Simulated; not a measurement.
# KNb3: a trial structure relaxed, part 2 of 3

Where does KNb3 go from the start given, BiF3 (D0_3) type (Fm-3m, No. 225)?

DFT PBE, scalar-relativistic, plane waves, PAW. Earlier steps stand in the parts before.

**4. Full relaxation (candidate A)**

Input file input.yaml:

```yaml
crystal:
  lattice:
    - [0.0, 3.4696633297, 3.4696633297]
    - [3.4696633297, 0.0, 3.4696633297]
    - [3.4696633297, 3.4696633297, 0.0]
  atoms:
    - { symbol: K, position: [0.0, 0.0, 0.0] }
    - { symbol: Nb, position: [0.5, 0.5, 0.5] }
    - { symbol: Nb, position: [0.25, 0.25, 0.25] }
    - { symbol: Nb, position: [0.75, 0.75, 0.75] }
basis:
  ecutwfc: 420
kpoints:
  mp_grid: { grid: [12, 12, 12] }
hamiltonian:
  xc: pbe
scf:
  occupations: { method: gaussian, width: 0.1 }
output:
  forces: true
  stress: true
  eigenvalues: true
relax:
  adjacent_minimum: "off"
  f_tol: 0.01
  max_steps: 80
  cell: { stress_tol: 0.05 }
```

Launch:

```sh
> dft run input.yaml --threads 1 --pin off --max-ram 2560MiB --backend cpu --events-out ev --progress --plain --runs-dir out
```

The log of the run:

```text
Warning: RAYON_NUM_THREADS=1 ignored (pool sized by the plan → 1); use --threads N
Engine: dft, aarch64-unknown-linux-gnu
Pseudopotentials: kind: paw
Pseudopotential: K, paw, valence charge 9, recommended cutoff 420 eV (normal), K.paw
Pseudopotential: Nb, paw, valence charge 13, recommended cutoff 420 eV (normal), Nb.paw
Functional definition: PBE
  parameter kappa = 0.804
  parameter beta = 0.06672455060314922
  exchange = pbe_x(kappa = kappa, mu = beta*pi^2/3)
  correlation = pbe_c(beta = beta)
Crystal: 4 atoms, lattice volume = 83.540 Å³
Basis set: ecut = 420 eV, 1639 PW (Γ), exchange–correlation on 72×72×72 points (8 copies of the dense FFT grid, shifted against one another)
Bands: 29, of which v1, the nominal top of the filled ones, is band 24 counted from 1 (23 counted from 0)
Symmetry: 48 space group operations
Space group: Fm-3m (ITA 225), of the structure as read, at distance tolerance 4.4e-5 Å
k-points: 72 of 1728
Non-local potential: K, projectors of the file, l = 0: 3, l = 1: 2, l = 2: 2
Non-local potential: Nb, projectors of the file, l = 0: 3, l = 1: 2, l = 2: 2, l = 3: 1
PAW form: soft (Blöchl's): semilocal exchange-correlation on the pseudo side does not see the compensation charge
PAW one-centre angular grid: K, 110 points (default); XC on 64 Gauss nodes
PAW one-centre angular grid: Nb, 590 points (default); XC on 64 Gauss nodes
Initial density: superposition of atomic densities (neutral atoms: chi_scale 0, normalization atom), corrected by the library's trained network
Initial wavefunctions: pseudopotential atomic-orbital guess
Functional: x = pbe(κ = 0.804, μ = 0.2195149727645171), c = pbe(β = 0.06672455060314922)
SCF iter   1: F=—  HF=-15189.232402 eV  |F-HF|=—  |Δ(HF+E_count)|=         —  Δρ=6.67e-3  dr2=7.79e-2  ethr=1.77e-3  ⟨swp⟩=5.4  Hψ=8723  notcnv=0
preconditioner: auto → Kerker (q_TF=auto, 2.488 Å⁻¹)  [metal: Δε(μ)=0.006 eV  Ē_g=5.839 eV  σ=0.100 eV  W_gap=0.03  n_scr=14 (ndim 8)  ℏωp=19.1 eV  f_vac=0.000  D(μ)=5.55/eV (n_scr^D=58)]
SCF iter   2: F=—  HF=-15189.225551 eV  |F-HF|=—  |Δ(HF+E_count)|=   6.85e-3  Δρ=3.11e-3  dr2=1.20e-2  ethr=1.62e-4  ⟨swp⟩=1.0  Hψ=2664  notcnv=0
SCF iter   3: F=—  HF=-15189.224358 eV  |F-HF|=—  |Δ(HF+E_count)|=   1.19e-3  Δρ=1.18e-3  dr2=1.93e-3  ethr=2.50e-5  ⟨swp⟩=2.0  Hψ=2333  notcnv=0
SCF iter   4: F=—  HF=-15189.223885 eV  |F-HF|=—  |Δ(HF+E_count)|=   4.73e-4  Δρ=2.44e-4  dr2=7.31e-5  ethr=4.03e-6  ⟨swp⟩=2.0  Hψ=2672  notcnv=0
SCF iter   5: F=—  HF=-15189.223867 eV  |F-HF|=—  |Δ(HF+E_count)|=   1.85e-5  Δρ=6.32e-5  dr2=4.89e-6  ethr=1.52e-7  ⟨swp⟩=2.0  Hψ=2688  notcnv=0
SCF iter   6: F=-15189.223867 eV  HF=-15189.223867 eV  |F-HF|=2.50e-9  |Δ(HF+E_count)|=   2.40e-7  Δρ=1.16e-5  dr2=8.83e-8  ethr=2.08e-10  ⟨swp⟩=3.7  Hψ=9194  notcnv=0
SCF 1 converged in 6 iterations: F = -15189.223867 eV  dr2 = 8.83e-8
relax step   1: F+E_penalty+E_count = -15189.22386658 eV  Δ(F+E_penalty+E_count) = +0.000e0 eV  max|allowed force component| = 4.337e-18 eV/Å  Δτ_max = 0.0000 Å  P = -0.430 GPa  Ω = 83.540 Å³  (6 SCF iters, dr2 threshold 1.00e-7 eV, accepted)
Crystal: 4 atoms, lattice volume = 82.695 Å³
Initial density: handed on by an earlier stage of this run
Initial wavefunctions: those handed on with the density
iter 1 solved again at ethr=4.32e-7 eV; its pass at ethr=3.10e-3 eV (dr2=2.08e-4 eV) is discarded
SCF iter   1: F=—  HF=-15189.223829 eV  |F-HF|=—  |Δ(HF+E_count)|=         —  Δρ=4.21e-4  dr2=1.99e-4  ethr=4.32e-7  ⟨swp⟩=2.0  Hψ=10724  notcnv=0
preconditioner: auto → Kerker (q_TF=auto, 2.492 Å⁻¹)  [metal: Δε(μ)=0.003 eV  Ē_g=5.881 eV  σ=0.100 eV  W_gap=0.02  n_scr=14 (ndim 8)  ℏωp=19.2 eV  f_vac=0.000  D(μ)=5.72/eV (n_scr^D=58)]
SCF iter   2: F=—  HF=-15189.223819 eV  |F-HF|=—  |Δ(HF+E_count)|=   1.05e-5  Δρ=2.30e-4  dr2=4.65e-5  ethr=4.15e-7  ⟨swp⟩=1.3  Hψ=2126  notcnv=0
SCF iter   3: F=—  HF=-15189.223817 eV  |F-HF|=—  |Δ(HF+E_count)|=   1.20e-6  Δρ=6.24e-5  dr2=4.21e-6  ethr=9.69e-8  ⟨swp⟩=2.6  Hψ=2917  notcnv=0
iter 4 did not close the SCF: its close was put off for the readings that it lacked (scf_convergence_deferred on its scf_iter line)
SCF iter   4: F=-15189.223817 eV  HF=-15189.223817 eV  |F-HF|=9.11e-8  |Δ(HF+E_count)|=   7.12e-7  Δρ=1.17e-5  dr2=1.71e-7  ethr=8.77e-9  ⟨swp⟩=2.1  Hψ=2726  notcnv=0
iter 5 did not close the SCF: its close was put off for the readings that it lacked (scf_convergence_deferred on its scf_iter line)
SCF iter   5: F=-15189.223817 eV  HF=-15189.223817 eV  |F-HF|=7.70e-9  |Δ(HF+E_count)|=   3.85e-8  Δρ=3.28e-6  dr2=1.42e-8  ethr=3.56e-10  ⟨swp⟩=2.0  Hψ=2844  notcnv=0
SCF iter   6: F=-15189.223817 eV  HF=-15189.223817 eV  |F-HF|=1.04e-10  |Δ(HF+E_count)|=   1.71e-9  Δρ=5.71e-7  dr2=2.71e-10  ethr=2.95e-11  ⟨swp⟩=1.1  Hψ=5281  notcnv=0
SCF 2 converged in 6 iterations: F = -15189.223817 eV  dr2 = 2.71e-10
relax step   2: F+E_penalty+E_count = -15189.22381659 eV  Δ(F+E_penalty+E_count) = +5.000e-5 eV  max|allowed force component| = 3.498e-17 eV/Å  Δτ_max = 0.0000 Å  P = +0.493 GPa  Ω = 82.695 Å³  energy of the carried Pulay correction = +9.911e-5 eV  (6 SCF iters, dr2 threshold 4.00e-7 eV, rejected (line search))
Crystal: 4 atoms, lattice volume = 83.144 Å³
iter 1 solved again at ethr=1.25e-7 eV; its pass at ethr=3.10e-3 eV (dr2=5.99e-5 eV) is discarded
SCF iter   1: F=—  HF=-15189.224454 eV  |F-HF|=—  |Δ(HF+E_count)|=         —  Δρ=2.25e-4  dr2=5.76e-5  ethr=1.25e-7  ⟨swp⟩=2.0  Hψ=10605  notcnv=0
preconditioner: auto → Kerker (q_TF=auto, 2.490 Å⁻¹)  [metal: Δε(μ)=0.007 eV  Ē_g=5.871 eV  σ=0.100 eV  W_gap=0.04  n_scr=14 (ndim 8)  ℏωp=19.1 eV  f_vac=0.000  D(μ)=5.69/eV (n_scr^D=58)]
SCF iter   2: F=—  HF=-15189.224448 eV  |F-HF|=—  |Δ(HF+E_count)|=   5.86e-6  Δρ=1.22e-4  dr2=1.32e-5  ethr=1.20e-7  ⟨swp⟩=1.4  Hψ=2127  notcnv=0
SCF iter   3: F=—  HF=-15189.224448 eV  |F-HF|=—  |Δ(HF+E_count)|=   2.74e-7  Δρ=3.34e-5  dr2=1.24e-6  ethr=2.74e-8  ⟨swp⟩=2.7  Hψ=2982  notcnv=0
SCF iter   4: F=—  HF=-15189.224448 eV  |F-HF|=—  |Δ(HF+E_count)|=   4.33e-8  Δρ=6.42e-6  dr2=5.17e-8  ethr=2.58e-9  ⟨swp⟩=2.1  Hψ=2712  notcnv=0
SCF iter   5: F=—  HF=-15189.224448 eV  |F-HF|=—  |Δ(HF+E_count)|=   1.23e-8  Δρ=1.77e-6  dr2=4.16e-9  ethr=1.08e-10  ⟨swp⟩=2.1  Hψ=2816  notcnv=0
SCF iter   6: F=—  HF=-15189.224448 eV  |F-HF|=—  |Δ(HF+E_count)|=  5.04e-10  Δρ=3.02e-7  dr2=5.32e-11  ethr=8.67e-12  ⟨swp⟩=2.0  Hψ=2902  notcnv=0
SCF iter   7: F=-15189.224448 eV  HF=-15189.224448 eV  |F-HF|=0.00e0  |Δ(HF+E_count)|=  1.27e-11  Δρ=6.29e-8  dr2=5.42e-12  ethr=1.00e-12  ⟨swp⟩=4.0  Hψ=6425  notcnv=0
SCF 3 converged in 7 iterations: F = -15189.224448 eV  dr2 = 5.42e-12
relax step   3: F+E_penalty+E_count = -15189.22444818 eV  Δ(F+E_penalty+E_count) = -5.816e-4 eV  max|allowed force component| = 3.151e-17 eV/Å  Δτ_max = 0.0000 Å  P = -0.003 GPa  Ω = 83.144 Å³  energy of the carried Pulay correction = +4.629e-5 eV  (7 SCF iters, accepted)
Initial wavefunctions: pseudopotential atomic-orbital guess (no wavefunctions were taken with the density)
iter 1 solved again at ethr=1.52e-8 eV; its pass at ethr=3.10e-3 eV (dr2=7.31e-6 eV) is discarded
SCF iter   1: F=—  HF=-15189.224404 eV  |F-HF|=—  |Δ(HF+E_count)|=         —  Δρ=6.22e-6  dr2=4.36e-9  ethr=1.52e-8  ⟨swp⟩=3.7  Hψ=14418  notcnv=0
preconditioner: auto → Kerker (q_TF=auto, 2.490 Å⁻¹)  [metal: Δε(μ)=0.007 eV  Ē_g=5.870 eV  σ=0.100 eV  W_gap=0.04  n_scr=14 (ndim 8)  ℏωp=19.1 eV  f_vac=0.000  D(μ)=5.69/eV (n_scr^D=58)]
SCF iter   2: F=—  HF=-15189.224402 eV  |F-HF|=—  |Δ(HF+E_count)|=   1.52e-6  Δρ=3.32e-6  dr2=1.19e-9  ethr=9.09e-12  ⟨swp⟩=2.5  Hψ=3892  notcnv=0
SCF iter   3: F=—  HF=-15189.224402 eV  |F-HF|=—  |Δ(HF+E_count)|=   1.28e-9  Δρ=2.19e-7  dr2=5.23e-11  ethr=2.48e-12  ⟨swp⟩=2.0  Hψ=3810  notcnv=0
iter 4 did not close the SCF: its close was put off for the readings that it lacked (scf_convergence_deferred on its scf_iter line)
SCF iter   4: F=-15189.224402 eV  HF=-15189.224402 eV  |F-HF|=0.00e0  |Δ(HF+E_count)|=  1.82e-12  Δρ=6.68e-8  dr2=2.19e-12  ethr=1.00e-12  ⟨swp⟩=1.0  Hψ=2088  notcnv=0
iter 5 did not close the SCF: its close was put off for the readings that it lacked (scf_convergence_deferred on its scf_iter line)
SCF iter   5: F=-15189.224402 eV  HF=-15189.224402 eV  |F-HF|=0.00e0  |Δ(HF+E_count)|=  7.28e-12  Δρ=1.43e-8  dr2=1.03e-13  ethr=1.00e-12  ⟨swp⟩=1.0  Hψ=2088  notcnv=0
iter 6 did not close the SCF: its close was put off for the readings that it lacked (scf_convergence_deferred on its scf_iter line)
SCF iter   6: F=-15189.224402 eV  HF=-15189.224402 eV  |F-HF|=7.28e-12  |Δ(HF+E_count)|=  3.64e-12  Δρ=2.11e-9  dr2=5.16e-15  ethr=1.00e-12  ⟨swp⟩=1.0  Hψ=2088  notcnv=0
iter 7 did not close the SCF: its close was put off for the readings that it lacked (scf_convergence_deferred on its scf_iter line)
SCF iter   7: F=-15189.224402 eV  HF=-15189.224402 eV  |F-HF|=0.00e0  |Δ(HF+E_count)|=  7.28e-12  Δρ=5.66e-10  dr2=5.65e-16  ethr=1.00e-12  ⟨swp⟩=1.0  Hψ=2088  notcnv=0
SCF iter   8: F=-15189.224402 eV  HF=-15189.224402 eV  |F-HF|=3.64e-12  |Δ(HF+E_count)|=    0.00e0  Δρ=1.74e-10  dr2=5.04e-17  ethr=1.00e-12  ⟨swp⟩=1.0  Hψ=4464  notcnv=0
SCF 4 converged in 8 iterations: F = -15189.224402 eV  dr2 = 5.04e-17
relax step   4: F+E_penalty+E_count = -15189.22440205 eV  Δ(F+E_penalty+E_count) = +4.613e-5 eV  max|allowed force component| = 2.197e-17 eV/Å  Δτ_max = 0.0000 Å  P = -0.003 GPa  Ω = 83.144 Å³  stress off target by 2.67e-3 GPa  SCF on the basis re-selected at this cell (its energy is not comparable with the rows above)  (8 SCF iters)
basis re-selected at this cell: Δ(F+E_penalty+E_count) = +4.613e-5 eV, ΔP = -0.000 GPa vs the last step (what re-selecting the basis moved, of the pressure what is left beyond the Pulay correction that the steps carried, after the strain that the cell walked since its last selection, with what the two solves' SCF thresholds leave and, on support functions, any second-order correction that the steps lacked; it is no measure of the basis error at this ecutwfc). This SCF's stress stands 2.67e-3 GPa from its target on what of the cell is left free (relax.cell.stress_tol is 5.00e-2 GPa) and its largest allowed force component is 2.20e-17 eV/Å (relax.f_tol is 1.00e-2 eV/Å): within both
SCF converged after 8 iterations
Free energy (F): -15189.224402 eV
Harris-Foulkes:  -15189.224402 eV  (|F-HF|=3.64e-12)
Internal energy: -15189.195971 eV  (E = F + TS)
E sigma→0 (E₀):  -15189.210186 eV
Entropy (-TS):   -0.028432 eV (-7.108 meV/atom)
Fermi energy:    13.863088 eV
--- Per-component energies (eV) ---
  E_band       = -379.218995
  E_kinetic    = 1434.246707
  E_local      = -2834.775024  (includes V_loc(G=0)·N_el)
  E_nonlocal   = 377.158074
  E_hartree    = 898.193451
  E_xc         = -658.268983
  E_vxc        = -799.155889  (∫ρ·V_xc dr)
  E_paw        = -10003.109791  (= ΣΔE_a)
  E_vpaw       = -353.079782  (= ΣTr[D̂ρ^β])
  E_aug_tail   = 0.000017  (compensation charges beyond the density's cutoff)
  E_ewald      = -4402.640421
  E_smearing   = -0.028432  (= −TS)
  E_closure    = 0.000000  (closes the sum)
  Σ components = -15189.224402   (vs F -15189.224402, Δ=0.00e0)
--- Forces (eV/Å), atoms counted from 1 ---
  atom   1  K      0.00000000     0.00000000    -0.00000000
  atom   2  Nb     0.00000000     0.00000000     0.00000000
  atom   3  Nb     0.00000000     0.00000000     0.00000000
  atom   4  Nb    -0.00000000    -0.00000000    -0.00000000
  max |Σ_I F_I| component: 4.63e-18 eV/Å
--- Stress (GPa, compression-positive) ---
       -0.002672       0.000000       0.000000
        0.000000      -0.002672       0.000000
        0.000000      -0.000000      -0.002672
  P = ⅓ Tr σ = -0.0027 GPa (-0.027 kbar)
--- Band table (eV; the first three rows and the last of 72) ---
  k-point 0: bands = ["-40.9513", "-40.9097", "-40.3570", "-17.0587", "-17.0587", "-17.0587", "-17.0156", "-17.0156", "-17.0156", "-16.3738", "-16.3738", "-16.3738", "-16.0695", "0.1638", "0.1638", "0.1638", "8.9795", "11.2384", "11.2384", "13.2519", "13.2519", "13.2519", "13.3316", "13.3316", "13.3316", "15.5388", "15.5388", "15.5388", "16.7785"]
  k-point 1: bands = ["-40.9503", "-40.9102", "-40.3576", "-17.0739", "-17.0626", "-17.0626", "-17.0135", "-17.0135", "-17.0018", "-16.3823", "-16.3720", "-16.3720", "-16.0591", "0.1593", "0.1639", "0.1639", "9.0808", "11.3013", "11.3013", "12.9909", "13.1557", "13.1557", "13.4149", "13.4149", "13.5065", "15.4697", "15.4697", "15.5278", "16.7461"]
  k-point 2: bands = ["-40.9472", "-40.9117", "-40.3593", "-17.0927", "-17.0717", "-17.0717", "-17.0091", "-17.0091", "-16.9905", "-16.3953", "-16.3672", "-16.3672", "-16.0375", "0.1478", "0.1644", "0.1644", "9.3714", "11.4848", "11.4848", "12.6933", "13.0413", "13.0413", "13.4933", "13.4933", "13.5633", "15.2621", "15.2621", "15.4902", "16.6776"]
  k-point 71: bands = ["-40.9245", "-40.9245", "-40.3696", "-17.2709", "-17.0831", "-17.0748", "-17.0748", "-16.9163", "-16.9156", "-16.3779", "-16.3779", "-16.3412", "-15.9725", "0.1438", "0.1438", "0.1825", "11.4841", "11.5701", "11.5701", "12.2289", "13.1150", "13.4669", "13.4669", "13.9213", "13.9213", "14.2410", "14.6933", "14.8328", "16.5519"]
--- Relaxed structure (3 steps of the walk, 2 accepted, 1 SCFs on fresh bases) ---
  F+E_penalty+E_count = -15189.22440205 eV   max|allowed force component| = 2.197e-17 eV/Å   (the final SCF, on the basis selected at the relaxed cell)
  cell:  # Å, volume = 83.1440 Å³
    - [-4.8406034312508105e-34, 3.4641783432673834, 3.4641783432673834]
    - [3.4641783432673834, -1.528611609868677e-34, 3.4641783432673834]
    - [3.4641783432673834, 3.4641783432673834, -1.7833802115134564e-34]
  atoms:
    - { symbol: K, position: [3.6486492106246485e-36, -2.9916749611470643e-36, -4.488853493583519e-36] }
    - { symbol: Nb, position: [0.5, 0.5, 0.5] }
    - { symbol: Nb, position: [0.25, 0.25, 0.25] }
    - { symbol: Nb, position: [0.7500000000000001, 0.7500000000000001, 0.7500000000000001] }
```

Wall time 39 s (1 thread of Arm Neoverse V2, shared host); peak memory 0.44 GiB.

The steps of the relaxation:

```
step  E - E(step 1) (eV/cell)  largest force component (eV/Å)  pressure (GPa)  volume (Å³)
   1                   0.0000                          0.0000           -0.43        83.54
   2                   0.0001                          0.0000            0.49        82.69
   3                  -0.0006                          0.0000            0.00        83.14
   4                  -0.0005                          0.0000            0.00        83.14
```

Step 1 is the start. Step 4 repeats the geometry before it on a plane-wave basis chosen anew for that cell, so its energy need not be comparable with the rows above. Step 2 was tried and not accepted.

Lengths and angles in the start's conventional setting:

|  | before | after | change |
| --- | --- | --- | --- |
| a (Å) | 6.939 | 6.928 | -0.2 % |
| b (Å) | 6.939 | 6.928 | -0.2 % |
| c (Å) | 6.939 | 6.928 | -0.2 % |
| volume (Å³/atom) | 20.88 | 20.79 | -0.5 % |
| shortest distance (Å) | 3.005 | 3.000 | -0.2 % |
| space group (0.01 Å) | Fm-3m | Fm-3m | same |

Forces and stress were held to the start's 48 operations: a distortion of lower symmetry was not tested.

**5. The same system, input altered**

Input file input.yaml:

```yaml
crystal:
  lattice:
    - [0.0, 3.4641783433, 3.4641783433]
    - [3.4641783433, 0.0, 3.4641783433]
    - [3.4641783433, 3.4641783433, 0.0]
  atoms:
    - { symbol: K, position: [0.0, 0.0, 0.0] }
    - { symbol: Nb, position: [0.5, 0.5, 0.5] }
    - { symbol: Nb, position: [0.25, 0.25, 0.25] }
    - { symbol: Nb, position: [0.75, 0.75, 0.75] }
basis:
  ecutwfc: 420
  ecutrho_ratio: 0
kpoints:
  mp_grid: { grid: [12, 12, 12] }
hamiltonian:
  xc: pbe
scf:
  occupations: { method: gaussian, width: 0.1 }
  max_iter: 80
output:
  forces: true
  eigenvalues: true
  stress: true
```

Launch:

```sh
> dft run input.yaml --threads 1 --pin off --max-ram 2560MiB --backend cpu --events-out ev --progress --plain --runs-dir out
```

The log of the run:

```text
Error: invalid value for `basis.ecutrho_ratio`: must be in [1, 1024]; got 0
```

Wall time 0.06 s (1 thread of Arm Neoverse V2, shared host); peak memory 0.068 GiB.

**6. What went wrong**

The run ended at the input check. It says: «invalid value for `basis.ecutrho_ratio`: must be in [1, 1024]; got 0»

Look at the input: basis.ecutrho_ratio is 0. A value lies outside the range that the key allows.

What to do: delete basis.ecutrho_ratio (the default then holds).

**7. Reference for the rattle test (candidate A)**

Input file input.yaml:

```yaml
crystal:
  lattice:
    - [0.0, 3.4641783433, 3.4641783433]
    - [3.4641783433, 3.4641783433, 0.0]
    - [-3.4641783433, 6.9283566865, -3.4641783433]
  atoms:
    - { symbol: K, position: [0.5, 0.5, 0.5] }
    - { symbol: K, position: [0.0, 1.0, 1.0] }
    - { symbol: Nb, position: [0.75, 0.75, 0.75] }
    - { symbol: Nb, position: [0.25, 0.25, 0.25] }
    - { symbol: Nb, position: [0.375, 0.375, 0.875] }
    - { symbol: Nb, position: [0.875, 0.875, 0.375] }
    - { symbol: Nb, position: [0.125, 0.125, 0.625] }
    - { symbol: Nb, position: [0.625, 0.625, 0.125] }
basis:
  ecutwfc: 420
kpoints:
  mp_grid: { grid: [6, 6, 6] }
hamiltonian:
  xc: pbe
scf:
  occupations: { method: gaussian, width: 0.1 }
output:
  forces: true
  stress: true
  eigenvalues: true
```

Launch:

```sh
> dft run input.yaml --threads 1 --pin off --max-ram 2560MiB --backend cpu --events-out ev --progress --plain --runs-dir out
```

The log of the run, shortened:

```text
[...]
SCF converged after 7 iterations
Free energy (F): -30378.448916 eV
[...]
E sigma→0 (E₀):  -30378.423001 eV
Entropy (-TS):   -0.051830 eV (-6.479 meV/atom)
Fermi energy:    13.861309 eV
[...]
--- Forces (eV/Å), atoms counted from 1 ---
  atom   1  K      0.00000000    -0.00000000     0.00000000
  atom   2  K      0.00000000     0.00000000     0.00000000
  atom   3  Nb     0.00000000     0.00000000    -0.00000000
[...]
  atom   5  Nb    -0.02049140     0.02049140    -0.02049140
  atom   6  Nb    -0.02049140     0.02049140    -0.02049140
  atom   7  Nb     0.02049140    -0.02049140     0.02049140
  atom   8  Nb     0.02049140    -0.02049140     0.02049140
[...]
--- Stress (GPa, compression-positive) ---
        0.014238      -0.004836       0.004836
       -0.004836       0.014238      -0.004836
        0.004836      -0.004836       0.014238
  P = ⅓ Tr σ = 0.0142 GPa (0.142 kbar)
--- Band table (eV; the first three rows and the last of 32) ---
[...]
```

Run time: 14 s. Hardware: 1 thread of Arm Neoverse V2, shared host; peak memory 0.52 GiB.

The cell is 2 times the relaxed one, so that distortions of longer period can show.

[end of part 2 of 3]
